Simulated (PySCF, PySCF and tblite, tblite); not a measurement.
# C₆H₆O₂S: telling isomers apart by computed NMR

Can the signals of one isomer of C₆H₆O₂S be assigned among several candidates?

Programs: PySCF 2.14.0 with density-fitted response routines of our own, and tblite 0.8.0. All values are computed, except where a source is named. Atoms count from 0 throughout.

## Step 1: The molecule as given

15 atoms, charge 0, multiplicity 1; geometry from: MMFF94s geometry. This is the first candidate.

Bonds of the start (Å): C0–H10 1.10, C0–H11 1.10, C0–H9 1.09, C0–O1 1.41, C2–C4 1.44, C2–O3 1.23, C4–C5 1.38, C4–S8 1.72, C5–C6 1.43, C5–H12 1.09, C6–C7 1.37, C6–H13 1.08, C7–H14 1.07, C7–S8 1.71, O1–C2 1.37.

## Step 2: GFN2-xTB relaxation, isomer A, conformer 1

The job: settings as JSON, then the geometry in Å.

```
{"job": {"xc": "GFN2-xTB", "basis": "xTB", "kind": "relax"}, "charge": 0, "multiplicity": 1}
C     -3.010300    -0.474000    -0.539100
O     -1.603800    -0.609000    -0.538400
C     -0.940400     0.295000     0.256500
O     -1.520200     1.179700     0.890100
C      0.489900     0.103800     0.231600
C      1.427800     0.858400     0.902400
C      2.768200     0.422200     0.666800
C      2.814000    -0.654300    -0.179200
S      1.251300    -1.134000    -0.692700
H     -3.436700    -1.246700    -1.185600
H     -3.307000     0.504800    -0.940800
H     -3.429600    -0.615800     0.469600
H      1.161500     1.694400     1.555400
H      3.655000     0.869600     1.103300
H      3.676200    -1.186100    -0.532200
```

On the command line:

```bash
OMP_NUM_THREADS=1 python ens_run.py task.json out
```

The driver reads the study from task.json and runs its stages one after another.

The program printed:

```text
step      E/eV     max force
  0    -742.04015    1.982
  1    -742.08406    2.160
  2    -742.11420    0.295
  3    -742.11923    0.260
  4    -742.12562    0.192
  5    -742.12835    0.151
  6    -742.13160    0.103
  7    -742.13275    0.074
  8    -742.13340    0.059
  9    -742.13380    0.055
 10    -742.13418    0.045
 11    -742.13446    0.039
 12    -742.13446    0.039
 13    -742.13457    0.027
 14    -742.13471    0.026
 15    -742.13476    0.028
 16    -742.13484    0.022
 17    -742.13492    0.021
 18    -742.13497    0.019
 19    -742.13502    0.019
 20    -742.13507    0.020
 21    -742.13511    0.018
 22    -742.13515    0.018
 23    -742.13520    0.018
 24    -742.13525    0.021
 25    -742.13530    0.024
 26    -742.13537    0.022
 27    -742.13542    0.021
 28    -742.13547    0.022
 29    -742.13553    0.019
 30    -742.13559    0.022
 31    -742.13565    0.023
 32    -742.13569    0.016
 33    -742.13572    0.011
 34    -742.13573    0.009
 35    -742.13574    0.008
 36    -742.13575    0.006
 37    -742.13575    0.005
 38    -742.13576    0.005
 39    -742.13576    0.006
 40    -742.13576    0.005
 41    -742.13577    0.005
 42    -742.13577    0.005
 43    -742.13577    0.004
```

Relaxing gained 0.096 eV and moved the atoms by 0.04 Å on average (rms).

GFN2-xTB relaxation, isomer A, conformer 2:

The job: settings as JSON, then the geometry in Å.

```
{"job": {"xc": "GFN2-xTB", "basis": "xTB", "kind": "relax"}, "charge": 0, "multiplicity": 1}
C      3.025600    -0.022900     0.123200
O      1.607400    -0.035500     0.368200
C      0.851100     0.063600    -0.743700
O      1.299600     0.179200    -1.887500
C     -0.563500     0.035000    -0.373400
C     -1.152100    -0.079200     0.866500
C     -2.570900    -0.066300     0.808700
C     -3.026700     0.057200    -0.473900
S     -1.750300     0.151500    -1.607800
H      3.531200    -0.112200     1.087000
H      3.307300     0.925700    -0.340400
H      3.301700    -0.870200    -0.504700
H     -0.582600    -0.164500     1.797400
H     -3.219000    -0.148900     1.671600
H     -4.063400     0.095400    -0.813100
```

The program printed:

```text
step      E/eV     max force
  0    -742.01929    2.194
  1    -742.05439    2.259
  2    -742.08421    0.302
  3    -742.09136    0.328
  4    -742.09900    0.214
  5    -742.10119    0.121
  6    -742.10256    0.067
  7    -742.10292    0.040
  8    -742.10292    0.040
  9    -742.10304    0.035
 10    -742.10320    0.028
 11    -742.10325    0.024
 12    -742.10328    0.013
 13    -742.10330    0.013
 14    -742.10332    0.012
 15    -742.10334    0.012
 16    -742.10336    0.010
 17    -742.10336    0.009
 18    -742.10337    0.008
 19    -742.10338    0.007
 20    -742.10338    0.005
 21    -742.10339    0.004
 22    -742.10339    0.004
```

Relaxing gained 0.084 eV and moved the atoms by 0.02 Å on average (rms).

## Step 3: Shieldings, isomer A, conformer 1: KT3/pcSseg-1 in water

The job: settings as JSON, then the geometry in Å.

```
{"job": {"xc": "KT3", "basis": "pcSseg-1", "solvent": "water", "kind": "nmr", "pop": true}, "charge": 0, "multiplicity": 1}
C     -2.998702    -0.481255    -0.543629
O     -1.584882    -0.584332    -0.503029
C     -0.951617     0.317329     0.267272
O     -1.517567     1.175074     0.900648
C      0.493513     0.124689     0.237980
C      1.436491     0.861933     0.906525
C      2.744851     0.412130     0.662641
C      2.776628    -0.654905    -0.184189
S      1.215972    -1.134892    -0.702066
H     -3.341491    -1.274384    -1.202798
H     -3.296905     0.495927    -0.929275
H     -3.417068    -0.604681     0.457483
H      1.177472     1.688926     1.542018
H      3.622969     0.857525     1.094005
H      3.635923    -1.191095    -0.535925
```

The program printed:

```text
coarse grid: 14032 points
cycle   1  E = -789.1598085752  dE =  1.573e+00  |g| = 1.035e+00  |ddm| = 4.043e+00
cycle   2  E = -788.4017181824  dE =  7.581e-01  |g| = 2.132e+00  |ddm| = 3.319e+00
cycle   3  E = -789.3218209704  dE = -9.201e-01  |g| = 4.563e-01  |ddm| = 2.810e+00
cycle   4  E = -789.3614286199  dE = -3.961e-02  |g| = 1.613e-01  |ddm| = 4.737e-01
cycle   5  E = -789.3657699510  dE = -4.341e-03  |g| = 4.764e-02  |ddm| = 1.309e-01
cycle   6  E = -789.3662404303  dE = -4.705e-04  |g| = 1.692e-02  |ddm| = 5.943e-02
cycle   7  E = -789.3663048750  dE = -6.444e-05  |g| = 4.660e-03  |ddm| = 1.951e-02
cycle   8  E = -789.3663094865  dE = -4.612e-06  |g| = 1.549e-03  |ddm| = 4.659e-03
final grid: 133648 points
cycle   9  E = -789.4628748650  dE = -2.483e-04  |g| = 2.077e-02  |ddm| = 7.990e-02
cycle  10  E = -789.4626853855  dE =  1.895e-04  |g| = 3.698e-02  |ddm| = 4.950e-02
cycle  11  E = -789.4629417864  dE = -2.564e-04  |g| = 5.239e-03  |ddm| = 3.537e-02
cycle  12  E = -789.4629467044  dE = -4.918e-06  |g| = 2.429e-03  |ddm| = 5.782e-03
cycle  13  E = -789.4629478126  dE = -1.108e-06  |g| = 6.136e-04  |ddm| = 1.934e-03
cycle  14  E = -789.4629478904  dE = -7.783e-08  |g| = 1.512e-04  |ddm| = 6.370e-04
cycle  15  E = -789.4629478961  dE = -5.727e-09  |g| = 4.753e-05  |ddm| = 1.978e-04
cycle  16  E = -789.4629478965  dE = -3.574e-10  |g| = 3.073e-05  |ddm| = 7.025e-05
converged SCF energy = -789.4629478965

GIAO shielding tensors (ppm)
atom      isotropic    diamagn.    paramagn.     s11        s22        s33       span
  0 C      131.532     241.079    -109.547    101.496    115.451    177.650     76.154
  1 O      143.923     403.426    -259.503    -12.141    210.351    233.559    245.700
  2 C       27.335     248.883    -221.548    -53.422     66.768     68.660    122.082
  3 O      -20.306     406.007    -426.313   -221.853   -149.763    310.697    532.550
  4 C       56.603     263.742    -207.139     -0.411     55.319    114.901    115.313
  5 C       57.194     246.005    -188.811    -16.056     34.275    153.363    169.418
  6 C       62.534     251.993    -189.459     -7.988     46.113    149.476    157.465
  7 C       53.775     261.670    -207.894    -26.549     47.418    140.458    167.007
  8 S      297.840    1059.683    -761.843    174.336    281.145    438.040    263.705
  9 H       27.679      27.108       0.571     23.789     26.181     33.067      9.278
 10 H       27.567      27.515       0.052     23.856     25.162     33.683      9.827
 11 H       27.566      27.318       0.247     23.854     25.163     33.680      9.826
 12 H       23.780      32.398      -8.618     20.581     23.796     26.964      6.383
 13 H       24.343      29.855      -5.513     21.177     24.634     27.217      6.040
 14 H       24.189      30.717      -6.529     21.104     24.125     27.337      6.234
```

Wall time 98 s (1 thread of Intel Xeon at 2.50GHz, shared host); peak memory 0.78 GiB.

In short: HOMO -6.23 eV, LUMO -2.37 eV; dipole 2.41 D.

Orbitals, density, ELF and potential are computed afterwards from the orbital file.

Frontier orbitals at KT3/pcSseg-1, with the share of their density that lies nearest to each atom:

```tsv
orbital	energy (eV)	lies on
HOMO	-6.23	C4, C7 about 29 % each; C6 13 %; C5 8 %
LUMO	-2.37	C2, C5, C7 about 15 % each; S8 15 %; C4 13 %
```

ELF in a plane through or near 13 of the atoms.

Ten even steps from '0' (0.00) to '9' (1.00):
```
0000000000000000000000000000
0000000000000000000000000000
0000000000000000000000000000
0000000002761001110000000000
0000000008995035652000000000
0000000018997068887300000000
0000784017994048368400000000
0005999446254027676100000000
0007999559377572140144100000
0003898156473392362456200000
0000124674053263767452200000
0000004755369711727526620000
0000168446542511895299992000
0000699967386630461089992000
0000799952536950010079960000
0000189600589840000002100000
0000002000256520000000000000
0000000000011100000000000000
0000000000000000000000000000
0000000000000000000000000000
```
The map spans 12.8 Å across and 9.3 Å up, centred on the molecule. Atoms in the plane (x, y in Å): C0 (3.1, -0.3), O1 (1.7, -0.6), C2 (0.9, 0.5), O3 (1.3, 1.6), C4 (-0.5, 0.1), C5 (-1.6, 1.0), C6 (-2.8, 0.3), C7 (-2.7, -1.1), S8 (-1.0, -1.5), H9 (3.6, -1.3), H12 (-1.5, 2.0), H13 (-3.8, 0.8), H14 (-3.4, -1.8).

On the surface of density 0.002 e/bohr³ the electrostatic potential runs from -1.87 V near O3 to 1.38 V near H14.

## Step 4: Single-point energy, isomer A, conformer 1: B3LYP/def2-SVP in water

Changed since step 3:

```diff
@@ -1,2 +1,2 @@
-{"job": {"xc": "KT3", "basis": "pcSseg-1", "solvent": "water", "kind": "nmr", "pop": true}, "charge": 0, "multiplicity": 1}
+{"job": {"xc": "B3LYP", "basis": "def2-SVP", "solvent": "water", "kind": "sp"}, "charge": 0, "multiplicity": 1}
 C     -2.998702    -0.481255    -0.543629
```

The program printed:

```text
coarse grid: 14032 points
cycle   1  E = -780.2182766059  dE =  1.672e+00  |g| = 9.281e-01  |ddm| = 4.672e+00
cycle   2  E = -779.8328664283  dE =  3.854e-01  |g| = 1.679e+00  |ddm| = 2.674e+00
cycle   3  E = -780.3727271829  dE = -5.399e-01  |g| = 2.559e-01  |ddm| = 1.956e+00
cycle   4  E = -780.3846125639  dE = -1.189e-02  |g| = 9.083e-02  |ddm| = 2.992e-01
cycle   5  E = -780.3860772952  dE = -1.465e-03  |g| = 1.917e-02  |ddm| = 7.794e-02
cycle   6  E = -780.3861554306  dE = -7.814e-05  |g| = 7.004e-03  |ddm| = 2.489e-02
cycle   7  E = -780.3861669853  dE = -1.155e-05  |g| = 1.463e-03  |ddm| = 8.525e-03
cycle   8  E = -780.3861674365  dE = -4.511e-07  |g| = 5.339e-04  |ddm| = 1.777e-03
final grid: 133648 points
cycle   9  E = -780.5044312978  dE = -3.466e-05  |g| = 5.892e-03  |ddm| = 3.155e-02
cycle  10  E = -780.5044214742  dE =  9.824e-06  |g| = 8.769e-03  |ddm| = 1.413e-02
cycle  11  E = -780.5044396741  dE = -1.820e-05  |g| = 1.059e-03  |ddm| = 9.581e-03
cycle  12  E = -780.5044399146  dE = -2.405e-07  |g| = 2.597e-04  |ddm| = 1.222e-03
cycle  13  E = -780.5044399249  dE = -1.026e-08  |g| = 1.267e-04  |ddm| = 3.322e-04
cycle  14  E = -780.5044399279  dE = -3.059e-09  |g| = 3.246e-05  |ddm| = 1.331e-04
cycle  15  E = -780.5044399282  dE = -2.249e-10  |g| = 1.086e-05  |ddm| = 3.942e-05
converged SCF energy = -780.5044399282
```

It took 34 s on 1 thread of Intel Xeon at 2.50GHz, shared host; peak memory 0.65 GiB.

In short: HOMO -6.91 eV, LUMO -1.60 eV; dipole 2.39 D.

## Step 5: Shieldings, isomer A, conformer 2: KT3/pcSseg-1 in water

The job: settings as JSON, then the geometry in Å.

```
{"job": {"xc": "KT3", "basis": "pcSseg-1", "solvent": "water", "kind": "nmr", "pop": false}, "charge": 0, "multiplicity": 1}
C      3.022235    -0.021682     0.124671
O      1.624496    -0.040565     0.371192
C      0.842757     0.065315    -0.719434
O      1.273416     0.170746    -1.842073
C     -0.573082     0.036617    -0.368797
C     -1.156171    -0.077559     0.867138
C     -2.558968    -0.066372     0.803128
C     -3.018285     0.055254    -0.474706
S     -1.755360     0.158853    -1.625456
H      3.501811    -0.112299     1.095831
H      3.310027     0.913244    -0.360859
H      3.305198    -0.854033    -0.523236
H     -0.585304    -0.164963     1.773161
H     -3.199644    -0.144483     1.663034
H     -4.037539     0.089918    -0.805505
```

The program printed:

```text
coarse grid: 14032 points
cycle   1  E = -789.1603710877  dE =  1.568e+00  |g| = 1.034e+00  |ddm| = 4.053e+00
cycle   2  E = -788.4563906886  dE =  7.040e-01  |g| = 2.076e+00  |ddm| = 2.963e+00
cycle   3  E = -789.3279290155  dE = -8.715e-01  |g| = 4.209e-01  |ddm| = 2.412e+00
cycle   4  E = -789.3610646554  dE = -3.314e-02  |g| = 1.610e-01  |ddm| = 4.601e-01
cycle   5  E = -789.3655232903  dE = -4.459e-03  |g| = 4.667e-02  |ddm| = 1.410e-01
cycle   6  E = -789.3659766459  dE = -4.534e-04  |g| = 1.744e-02  |ddm| = 5.913e-02
cycle   7  E = -789.3660468020  dE = -7.016e-05  |g| = 4.790e-03  |ddm| = 1.893e-02
cycle   8  E = -789.3660514851  dE = -4.683e-06  |g| = 1.899e-03  |ddm| = 5.305e-03
final grid: 133648 points
cycle   9  E = -789.4624728076  dE = -2.401e-04  |g| = 2.207e-02  |ddm| = 8.627e-02
cycle  10  E = -789.4622498235  dE =  2.230e-04  |g| = 3.974e-02  |ddm| = 5.261e-02
cycle  11  E = -789.4625507295  dE = -3.009e-04  |g| = 5.016e-03  |ddm| = 3.720e-02
cycle  12  E = -789.4625553869  dE = -4.657e-06  |g| = 2.440e-03  |ddm| = 5.821e-03
cycle  13  E = -789.4625565722  dE = -1.185e-06  |g| = 6.179e-04  |ddm| = 2.121e-03
cycle  14  E = -789.4625566504  dE = -7.820e-08  |g| = 1.474e-04  |ddm| = 6.129e-04
cycle  15  E = -789.4625566555  dE = -5.103e-09  |g| = 5.046e-05  |ddm| = 1.911e-04
cycle  16  E = -789.4625566559  dE = -4.077e-10  |g| = 3.054e-05  |ddm| = 7.063e-05
converged SCF energy = -789.4625566559

GIAO shielding tensors (ppm)
atom      isotropic    diamagn.    paramagn.     s11        s22        s33       span
  0 C      131.221     241.521    -110.301    101.268    115.377    177.017     75.750
  1 O      147.603     404.061    -256.458    -20.265    225.712    237.361    257.627
  2 C       27.122     249.666    -222.544    -51.315     61.779     70.902    122.217
  3 O      -28.510     404.160    -432.669   -230.355   -145.496    290.322    520.677
  4 C       53.400     262.626    -209.226      3.505     51.341    105.353    101.847
  5 C       57.275     247.287    -190.012    -13.485     32.683    152.628    166.113
  6 C       61.935     252.291    -190.356     -7.854     46.717    146.942    154.796
  7 C       53.957     260.832    -206.876    -27.305     46.378    142.797    170.102
  8 S      298.089    1058.738    -760.649    163.364    295.964    434.939    271.575
  9 H       27.639      27.620       0.018     23.805     26.138     32.973      9.169
 10 H       27.555      27.543       0.012     23.850     25.276     33.538      9.688
 11 H       27.562      27.539       0.023     23.854     25.277     33.557      9.703
 12 H       23.907      33.205      -9.298     20.357     24.199     27.164      6.807
 13 H       24.367      30.446      -6.079     21.149     24.734     27.218      6.069
 14 H       24.106      30.146      -6.040     21.116     24.050     27.151      6.035
```

It took 69 s on 1 thread of Intel Xeon at 2.50GHz, shared host; peak memory 0.81 GiB.

Key values: HOMO -6.23 eV, LUMO -2.38 eV; dipole 3.26 D.

## Step 6: Single-point energy, isomer A, conformer 2: B3LYP/def2-SVP in water

Changed since step 5:

```diff
@@ -1,2 +1,2 @@
-{"job": {"xc": "KT3", "basis": "pcSseg-1", "solvent": "water", "kind": "nmr", "pop": false}, "charge": 0, "multiplicity": 1}
+{"job": {"xc": "B3LYP", "basis": "def2-SVP", "solvent": "water", "kind": "sp"}, "charge": 0, "multiplicity": 1}
 C      3.022235    -0.021682     0.124671
```

The program printed:

```text
coarse grid: 14032 points
cycle   1  E = -780.2187030945  dE =  1.667e+00  |g| = 9.278e-01  |ddm| = 4.684e+00
cycle   2  E = -779.8565366748  dE =  3.622e-01  |g| = 1.647e+00  |ddm| = 2.618e+00
cycle   3  E = -780.3739827662  dE = -5.174e-01  |g| = 2.413e-01  |ddm| = 1.868e+00
cycle   4  E = -780.3845335057  dE = -1.055e-02  |g| = 9.061e-02  |ddm| = 2.979e-01
cycle   5  E = -780.3860290608  dE = -1.496e-03  |g| = 1.882e-02  |ddm| = 8.179e-02
cycle   6  E = -780.3861036705  dE = -7.461e-05  |g| = 7.119e-03  |ddm| = 2.472e-02
cycle   7  E = -780.3861154466  dE = -1.178e-05  |g| = 1.510e-03  |ddm| = 8.267e-03
cycle   8  E = -780.3861159155  dE = -4.689e-07  |g| = 6.092e-04  |ddm| = 1.823e-03
final grid: 133648 points
cycle   9  E = -780.5041822815  dE = -3.654e-05  |g| = 6.552e-03  |ddm| = 3.673e-02
cycle  10  E = -780.5041695297  dE =  1.275e-05  |g| = 9.884e-03  |ddm| = 1.582e-02
cycle  11  E = -780.5041924662  dE = -2.294e-05  |g| = 1.060e-03  |ddm| = 1.049e-02
cycle  12  E = -780.5041927115  dE = -2.453e-07  |g| = 2.847e-04  |ddm| = 1.225e-03
cycle  13  E = -780.5041927241  dE = -1.265e-08  |g| = 1.300e-04  |ddm| = 3.362e-04
cycle  14  E = -780.5041927273  dE = -3.174e-09  |g| = 3.304e-05  |ddm| = 1.402e-04
cycle  15  E = -780.5041927275  dE = -2.217e-10  |g| = 1.203e-05  |ddm| = 4.028e-05
converged SCF energy = -780.5041927275
```

Wall time 35 s (1 thread of Intel Xeon at 2.50GHz, shared host); peak memory 0.66 GiB.

This run: HOMO -6.91 eV, LUMO -1.60 eV; dipole 3.13 D.

[end of part 1 of 4]
